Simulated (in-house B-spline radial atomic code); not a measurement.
# Ra⁵⁺: excited configurations, part 2 of 2

How much energy does it take to promote electrons of Ra⁵⁺ to other shells? Each configuration is solved by itself and compared with the reference.

Calculated with an in-house B-spline radial atomic code; scalar-relativistic (X2C) ωB97X, spin-polarised. How much energy does it take to promote electrons of Ra⁵⁺ to other shells? Each configuration is solved by itself and compared with the reference.

## Step 6: Configuration [Xe] 4f14 5d10 6s1 6p3 7d1

Settings, as recorded:

```ini
Z = 88
electrons = 83.0
configuration = [Xe] 4f14 5d10 6s1 6p3 7d1
hamiltonian = x2c
method = wb97x
spin_polarised = True
nucleus = fermi
rms_radius = 5.7211
mass_number = 226
atomic_mass = 226.025408186
speed_of_light = 137.035999084
exact_exchange = averaged over the configuration
```

From the record:

```text
status: converged
scf [iteration, energy, orbital gradient]:
  - [1, -24969.0755398, 1.18]
  - [2, -24974.538783, 0.22]
  - [3, -24975.2220158, 0.0669]
  - [4, -24975.2759374, 0.0237]
  - [5, -24975.2833414, 0.00724]
  - [6, -24975.2839784, 0.000739]
  - [7, -24975.2839852, 0.000361]
  - [8, -24975.2839874, 4.17e-05]
  - [9, -24975.2839874, 2.75e-06]
  - [10, -24975.2839874, 6.86e-07]
energy [hartree]: {"total": -24975.2839874, "kinetic": 29929.2785971, "nuclear": -63729.110262, "coulomb": 9271.79288083, "exact_exchange": -80.8226436744, "xc": -366.422559636}
orbitals [hartree, bohr; first row names the columns]:
  - ["name", "occ", "eps", "<r>"]
  - ["1s up", 1.0, -3818.2394, 0.013649]
  - ["1s down", 1.0, -3818.2296, 0.013649]
  - ["2s up", 1.0, -704.49349, 0.060222]
  - ["2s down", 1.0, -704.48809, 0.060222]
  - ["2p up", 3.0, -598.14421, 0.05562]
  - ["2p down", 3.0, -598.13752, 0.055621]
  - ["3s up", 1.0, -177.04392, 0.15717]
  - ["3s down", 1.0, -177.0373, 0.15717]
  - ["3p up", 3.0, -146.93353, 0.15998]
  - ["3p down", 3.0, -146.92689, 0.15999]
  - ["3d up", 5.0, -117.17431, 0.14622]
  - ["3d down", 5.0, -117.16915, 0.14622]
  - ["4s up", 1.0, -45.469221, 0.34376]
  - ["4s down", 1.0, -45.458296, 0.34377]
  - ["4p up", 3.0, -35.522016, 0.36714]
  - ["4p down", 3.0, -35.511577, 0.36711]
  - ["4d up", 5.0, -24.368214, 0.38407]
  - ["4d down", 5.0, -24.358493, 0.38398]
  - ["5s up", 1.0, -11.389657, 0.73265]
  - ["5s down", 1.0, -11.359665, 0.73343]
  - ["5p up", 3.0, -8.3768659, 0.82176]
  - ["5p down", 3.0, -8.3515558, 0.82108]
  - ["4f up", 7.0, -12.542764, 0.3876]
  - ["4f down", 7.0, -12.533103, 0.38747]
  - ["5d up", 5.0, -4.9148737, 0.98644]
  - ["5d down", 5.0, -4.8807991, 0.97685]
  - ["6s up", 1.0, -3.5127309, 1.5863]
  - ["6p up", 3.0, -2.6778113, 1.8178]
  - ["7d up", 1.0, -0.94462439, 4.4765]
sum_r [bohr^k]: {"-1": 759.1544, "1": 43.10127, "2": 58.4419}
energy_minus_base [hartree]: 2.23859164
```

Wall time 4.2 s (1 thread, shared host).

Radial density 4πr²n(r) and radial functions P(r) = rR(r):

```csv
r (bohr),4πr²n,6p up,7d up
0.00192,58.54,0.0072,0.0000
0.00308,88.30,0.0143,0.0001
0.00495,118.5,0.0283,0.0004
0.00796,132.9,0.0541,0.0012
0.0128,120.2,0.0966,0.0039
0.0205,111.4,0.1488,0.0117
0.0330,152.0,0.1705,0.0319
0.0530,163.3,0.0742,0.0697
0.0852,134.7,-0.1525,0.1039
0.137,158.8,-0.1968,0.0550
0.220,95.79,0.1973,-0.1003
0.353,108.2,0.2200,-0.1127
0.567,40.78,-0.4288,0.1492
0.911,25.96,-0.1284,0.1703
1.46,7.374,0.8196,-0.2516
2.35,1.531,0.6310,-0.2063
3.78,0.2916,0.0906,0.5152
6.07,0.1351,0.0014,0.3676
9.75,0.0006158,0.0000,0.0248
15.7,3.440e-09,0.0000,0.0000
```

On the record's full grid the radial density has clear maxima near r = 0.0080, 0.042, 0.14, 0.28, 4.8 bohr.

## Step 7: Run with [Kr] 4d9 4f14 5s2 5p6 5d10 5f1 6s2 6p3

Changes to the settings of step 6:

```diff
@@ -2,3 +2,3 @@
 electrons = 83.0
-configuration = [Xe] 4f14 5d10 6s1 6p3 7d1
+configuration = [Kr] 4d9 4f14 5s2 5p6 5d10 5f1 6s2 6p3
 hamiltonian = x2c
```

From the record:

```text
status: converged
scf [iteration, energy, orbital gradient]:
  - [1, -24946.1831536, 1.17]
  - [2, -24952.7746199, 0.333]
  - [3, -24954.8914034, 0.0765]
  - [4, -24954.9959358, 0.0285]
  - [5, -24955.0071579, 0.00911]
  - [6, -24955.0085551, 0.00134]
  - [7, -24955.0085851, 0.00057]
  - [8, -24955.0085905, 5.18e-05]
  - [9, -24955.0085905, 3.95e-06]
  - [10, -24955.0085905, 4.63e-07]
energy [hartree]: {"total": -24955.0085905, "kinetic": 29910.80837, "nuclear": -63655.27313, "coulomb": 9234.83386413, "exact_exchange": -80.0871258004, "xc": -365.29056883}
orbitals [hartree, bohr; first row names the columns]:
  - ["name", "occ", "eps", "<r>"]
  - ["1s up", 1.0, -3819.1176, 0.013649]
  - ["1s down", 1.0, -3819.1114, 0.013649]
  - ["2s up", 1.0, -705.39686, 0.060219]
  - ["2s down", 1.0, -705.35135, 0.060218]
  - ["2p up", 3.0, -599.05107, 0.055617]
  - ["2p down", 3.0, -599.00791, 0.055616]
  - ["3s up", 1.0, -177.7761, 0.15713]
  - ["3s down", 1.0, -177.75031, 0.15713]
  - ["3p up", 3.0, -147.66523, 0.15994]
  - ["3p down", 3.0, -147.63603, 0.15992]
  - ["3d up", 5.0, -117.93517, 0.14615]
  - ["3d down", 5.0, -117.89041, 0.14618]
  - ["4s up", 1.0, -46.047026, 0.34294]
  - ["4s down", 1.0, -45.945347, 0.34297]
  - ["4p up", 3.0, -36.066049, 0.36585]
  - ["4p down", 3.0, -35.957542, 0.36594]
  - ["4d up", 5.0, -24.889008, 0.38185]
  - ["4d down", 4.0, -24.80534, 0.38233]
  - ["4f up", 7.0, -13.050438, 0.38304]
  - ["4f down", 7.0, -12.969412, 0.38319]
  - ["5s up", 1.0, -11.466507, 0.72482]
  - ["5s down", 1.0, -11.421648, 0.72535]
  - ["5p up", 3.0, -8.3920845, 0.8108]
  - ["5p down", 3.0, -8.3493667, 0.8108]
  - ["5d up", 5.0, -4.8569845, 0.96737]
  - ["5d down", 5.0, -4.8042342, 0.9611]
  - ["5f up", 1.0, -1.8151802, 1.5027]
  - ["6s up", 1.0, -3.3439219, 1.5835]
  - ["6s down", 1.0, -3.1801483, 1.5813]
  - ["6p up", 3.0, -2.5145014, 1.8313]
sum_r [bohr^k]: {"-1": 758.3261, "1": 41.01916, "2": 41.16859}
energy_minus_base [hartree]: 22.5139885
```

Wall time 3 s (1 thread, shared host).

## Step 8: Configuration [Xe] 4f14 5d10 6s2 6p2 6f1

Changes to the settings of step 7:

```diff
@@ -2,3 +2,3 @@
 electrons = 83.0
-configuration = [Kr] 4d9 4f14 5s2 5p6 5d10 5f1 6s2 6p3
+configuration = [Xe] 4f14 5d10 6s2 6p2 6f1
 hamiltonian = x2c
```

From the record:

```text
status: converged
scf [iteration, energy, orbital gradient]:
  - [1, -24969.7419015, 1.18]
  - [2, -24975.134693, 0.231]
  - [3, -24975.8967618, 0.0648]
  - [4, -24975.95287, 0.0213]
  - [5, -24975.9601191, 0.0067]
  - [6, -24975.9607749, 0.000691]
  - [7, -24975.9607795, 0.000316]
  - [8, -24975.9607811, 2.77e-05]
  - [9, -24975.9607811, 2.39e-06]
  - [10, -24975.9607811, 3.56e-07]
energy [hartree]: {"total": -24975.9607811, "kinetic": 29930.760928, "nuclear": -63739.3946248, "coulomb": 9279.74178649, "exact_exchange": -80.6332584367, "xc": -366.435612316}
orbitals [hartree, bohr; first row names the columns]:
  - ["name", "occ", "eps", "<r>"]
  - ["1s up", 1.0, -3818.1367, 0.013649]
  - ["1s down", 1.0, -3818.1331, 0.013649]
  - ["2s up", 1.0, -704.39359, 0.060222]
  - ["2s down", 1.0, -704.3919, 0.060222]
  - ["2p up", 3.0, -598.04464, 0.05562]
  - ["2p down", 3.0, -598.0415, 0.05562]
  - ["3s up", 1.0, -176.94025, 0.15717]
  - ["3s down", 1.0, -176.93715, 0.15717]
  - ["3p up", 3.0, -146.82975, 0.15998]
  - ["3p down", 3.0, -146.82601, 0.15998]
  - ["3d up", 5.0, -117.07118, 0.14622]
  - ["3d down", 5.0, -117.06834, 0.14622]
  - ["4s up", 1.0, -45.364536, 0.34377]
  - ["4s down", 1.0, -45.359967, 0.34377]
  - ["4p up", 3.0, -35.417227, 0.36714]
  - ["4p down", 3.0, -35.412298, 0.36714]
  - ["4d up", 5.0, -24.263745, 0.38405]
  - ["4d down", 5.0, -24.259311, 0.38401]
  - ["5s up", 1.0, -11.283848, 0.73308]
  - ["5s down", 1.0, -11.268823, 0.73323]
  - ["5p up", 3.0, -8.2743654, 0.8227]
  - ["5p down", 3.0, -8.2596308, 0.82238]
  - ["4f up", 7.0, -12.438338, 0.38759]
  - ["4f down", 7.0, -12.433509, 0.38753]
  - ["5d up", 5.0, -4.8161923, 0.98605]
  - ["5d down", 5.0, -4.7974958, 0.98242]
  - ["6s up", 1.0, -3.3897176, 1.5917]
  - ["6s down", 1.0, -3.2991034, 1.5835]
  - ["6p up", 2.0, -2.583376, 1.845]
  - ["6f up", 1.0, -0.94016042, 3.8096]
sum_r [bohr^k]: {"-1": 759.2781, "1": 42.29308, "2": 52.15286}
energy_minus_base [hartree]: 1.56179795
```

It took 2.5 s on 1 thread, shared host.

## Step 9: Energies above the reference

This closing draws on all 2 parts.

| net move | configuration | 2|M_S|+1 | energy above the reference (eV) | largest <r> (bohr) |
| --- | --- | --- | --- | --- |
| 6s → 6p | [Xe] 4f14 5d10 6s1 6p4 | 4 | 20.361 | 1.90 |
| 6p → 6f | [Xe] 4f14 5d10 6s2 6p2 6f1 | 4 | 42.499 | 3.81 |
| 6s → 7d | [Xe] 4f14 5d10 6s1 6p3 7d1 | 6 | 60.915 | 4.48 |
| 5p → 7s | [Kr] 4d10 4f14 5s2 5p5 5d10 6s2 6p3 7s1 | 6 | 182.27 | 3.04 |
| 4d → 5f | [Kr] 4d9 4f14 5s2 5p6 5d10 5f1 6s2 6p3 | 6 | 612.64 | 1.83 |
| 4d → 6d | [Kr] 4d9 4f14 5s2 5p6 5d10 6s2 6p3 6d1 | 6 | 617.71 | 2.31 |

The lowest of them is 6s → 6p at 20.361 eV and the highest 4d → 6d at 617.71 eV. 3 of them lie more than 60 % above minus the reference's highest level (66.500 eV), in the range where a state can decay by emitting an electron. The reference has 2|M_S|+1 = 4; 4 of the configurations differ from it in spin. These are spherical averages at the typed spins, not spectroscopic levels.
